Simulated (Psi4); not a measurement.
# SnNH5 (Sn(NH2)H3) at PBE0/def2-QZVPD (density fitting, core potential, sweep point 6)

Aim: the vertical electron affinity of SnNH5 (Sn(NH2)H3) at PBE0/def2-QZVPD (density fitting, core potential, sweep point 6), from 2 runs. Input form: a Python script.

The results are computed with Psi4 1.11.

## Step 1: Starting point

The species is SnNH5 (7 atoms), meant as a singlet with charge 0. As SMILES, `[H][Sn]([H])([H])[NH2]`. Geometry: a GFN2-xTB relaxation, a rough one for these elements and not checked as a minimum.

Bond lengths: Sn1–N2 1.998 Å, N2–H3 1.010 Å, N2–H4 1.010 Å, Sn1–H5 1.650 Å, Sn1–H6 1.649 Å, Sn1–H7 1.675 Å. Angles: Sn1–N2–H3 116.0°, Sn1–N2–H4 116.2°, N2–Sn1–H5 104.9°, N2–Sn1–H6 105.0°, N2–Sn1–H7 115.7°, H3–N2–H4 107.0°, H5–Sn1–H6 111.7°, H5–Sn1–H7 109.7°, H6–Sn1–H7 109.7°.

## Step 2: The energy at PBE0/def2-QZVPD (density fitting, core potential, sweep point 6)

File run.py:

```python
import psi4

psi4.set_memory(1600000000)
psi4.set_num_threads(1)
psi4.core.set_output_file('output.dat', False)

mol = psi4.geometry("""
0 1
Sn    -0.002930     0.001590    -0.763630
N      0.111900     0.224860     1.218650
H      0.691400    -0.443590     1.706560
H     -0.767260     0.270880     1.712930
H      1.563610    -0.007840    -1.282300
H     -0.813190     1.336030    -1.296130
H     -0.783530    -1.381930    -1.296080
symmetry c1
""")

options = {'puream': True, 'scf_type': 'df', 'dft_radial_points': 99, 'dft_spherical_points': 590}
psi4.set_options(options)

E, wfn = psi4.energy("pbe0/def2-QZVPD", return_wfn=True)
print(f'pbe0/def2-QZVPD energy: {E:.10f} Eh')
```

Command:

```console
$ python run.py
```

output.dat:

```text
[...]
    !!!  WARNING: ECP capability is in beta. Please check occupations closely.  !!!
[...]
  Running in c1 symmetry.
[...]
  Nuclear repulsion =   83.690365640723101
[...]
  Multiplicity = 1
[...]
  Nalpha       = 17
  Nbeta        = 17
[...]
    Number of basis functions: 316
[...]
   @DF-RKS iter   1:  -271.47962295461411   -9.81618e-01   3.50717e-03 ADIIS/DIIS
[...]
   @DF-RKS iter   8:  -272.00083995810036   -3.52571e-07   5.03389e-07 DIIS
[...]
    Orbital Energies [Eh]
    ---------------------
    Doubly Occupied:
       1A    -14.358103     2A     -5.134376     3A     -3.467358
       4A     -3.467141     5A     -3.466344     6A     -1.041259
       7A     -1.036556     8A     -1.035305     9A     -1.030295
      10A     -1.030003    11A     -0.845239    12A     -0.535835
      13A     -0.482202    14A     -0.377795    15A     -0.338379
      16A     -0.337021    17A     -0.264282
[...]
  @DF-RKS Final Energy:  -272.00083995810036
   => Energetics <=
    Nuclear Repulsion Energy =             83.6903656407231011
    One-Electron Energy =                -620.5376225972827342
    Two-Electron Energy =                 285.2709293787155502
    DFT Exchange-Correlation Energy =     -20.4245123802563668
    Empirical Dispersion Energy =           0.0000000000000000
    VV10 Nonlocal Energy =                  0.0000000000000000
    Total Energy =                       -272.0008399581004142
[...]
 Multipole Moments:
 ------------------------------------------------------------------------------------
     Multipole            Electronic (a.u.)      Nuclear  (a.u.)        Total (a.u.)
 ------------------------------------------------------------------------------------
 L = 1.  Multiply by 2.5417464519 to convert [e a0] to [Debye]
 Dipole X            :         -0.8087127            0.6411395           -0.1675732
 Dipole Y            :         -1.5161910            1.1739807           -0.3422103
 Dipole Z            :        -18.0960193           18.1739461            0.0779268
 Magnitude           :                                                    0.3889232
[...]
```

The script printed:

```text
pbe0/def2-QZVPD energy: -272.0008399581 Eh
```

It took 41 s on 1 thread of Intel Xeon 6975P-C (Granite Rapids), shared host; peak memory 1.2 GiB.

## Step 3: The doublet anion at the same level

File run.py:

```python
import psi4

psi4.set_memory(1600000000)
psi4.set_num_threads(1)
psi4.core.set_output_file('run.log', False)

mol = psi4.geometry("""
-1 2
Sn    -0.002930     0.001590    -0.763630
N      0.111900     0.224860     1.218650
H      0.691400    -0.443590     1.706560
H     -0.767260     0.270880     1.712930
H      1.563610    -0.007840    -1.282300
H     -0.813190     1.336030    -1.296130
H     -0.783530    -1.381930    -1.296080
units angstrom
symmetry c1
""")

options = {'reference': 'uks', 'puream': True, 'scf_type': 'df', 'dft_radial_points': 99, 'dft_spherical_points': 590, 'maxiter': 150}
psi4.set_options(options)

energy_value, wavefunction = psi4.energy('pbe0/def2-QZVPD', molecule=mol, return_wfn=True)
print('E =', round(energy_value, 9))
```

Command:

```console
$ python run.py
```

run.log:

```text
[...]
    !!!  WARNING: ECP capability is in beta. Please check occupations closely.  !!!
[...]
  Running in c1 symmetry.
[...]
  Nuclear repulsion =   83.690365640723101
[...]
  Multiplicity = 2
[...]
  Nalpha       = 18
  Nbeta        = 17
[...]
    Number of basis functions: 316
[...]
   @DF-UKS iter   1:  -271.09011134440902   -5.92106e-01   4.17654e-03 DIIS/ADIIS
[...]
   @DF-UKS iter  13:  -271.98069384056794   -7.25247e-07   3.31876e-07 DIIS
[...]
   @S^2 Observed:                7.501748017E-01
[...]
    Orbital Energies [Eh]
    ---------------------
    Alpha Occupied:
       1A    -14.218334     2A     -4.997980     3A     -3.331066
       4A     -3.330759     5A     -3.329798     6A     -0.904460
       7A     -0.900443     8A     -0.899221     9A     -0.893910
      10A     -0.893721    11A     -0.705585    12A     -0.401383
      13A     -0.341804    14A     -0.241677    15A     -0.205242
      16A     -0.204639    17A     -0.126610    18A      0.051849
    Alpha Virtual:
      19A      0.098981    20A      0.112471    21A      0.128876
      22A      0.132053    23A      0.133060    24A      0.135234
      25A      0.142305    26A      0.150770    27A      0.187589
[...]
  @DF-UKS Final Energy:  -271.98069384056794
   => Energetics <=
    Nuclear Repulsion Energy =             83.6903656407231011
    One-Electron Energy =                -625.1572557738745672
    Two-Electron Energy =                 289.9757496537087604
    DFT Exchange-Correlation Energy =     -20.4895533611252922
    Empirical Dispersion Energy =           0.0000000000000000
    VV10 Nonlocal Energy =                  0.0000000000000000
    Total Energy =                       -271.9806938405679375
[...]
 Multipole Moments:
 ------------------------------------------------------------------------------------
     Multipole            Electronic (a.u.)      Nuclear  (a.u.)        Total (a.u.)
 ------------------------------------------------------------------------------------
 L = 1.  Multiply by 2.5417464519 to convert [e a0] to [Debye]
 Dipole X            :         -0.4891996            0.6411395            0.1519399
 Dipole Y            :         -0.8874474            1.1739807            0.2865333
 Dipole Z            :        -19.6184017           18.1739461           -1.4444556
 Magnitude           :                                                    1.4804185
[...]
```

Standard output:

```text
E = -271.980693841
```

It took 90 s on 1 thread of Intel Xeon 6975P-C (Granite Rapids), shared host; peak memory 1.2 GiB.

## Step 4: Outcome

Level: PBE0/def2-QZVPD (density fitting, core potential, sweep point 6).

| quantity | value |
| --- | --- |
| singlet SnNH5: total energy | -272.00084 Eh |
| singlet SnNH5: dipole moment | 0.99 D |
| singlet SnNH5: HOMO energy | -7.19 eV |
| singlet SnNH5: LUMO energy | -0.39 eV |
| singlet SnNH5: HOMO–LUMO gap | 6.80 eV |
| doublet anion: total energy | -271.98069 Eh |
| doublet anion: HOMO energy (highest over α and β) | 1.41 eV |
| doublet anion: LUMO energy (lowest over α and β) | 2.56 eV |
| doublet anion: ⟨S²⟩ | 0.750 |
| vertical electron affinity (to the doublet anion) | -0.548 eV |

What this shows: The anion lies 0.55 eV (52.9 kJ/mol) above the neutral: the electron isn't bound at this level, and such a value depends on the basis. The HOMO (doublet anion) lies at positive energy, 1.41 eV; only total energies tell whether the electron is bound.
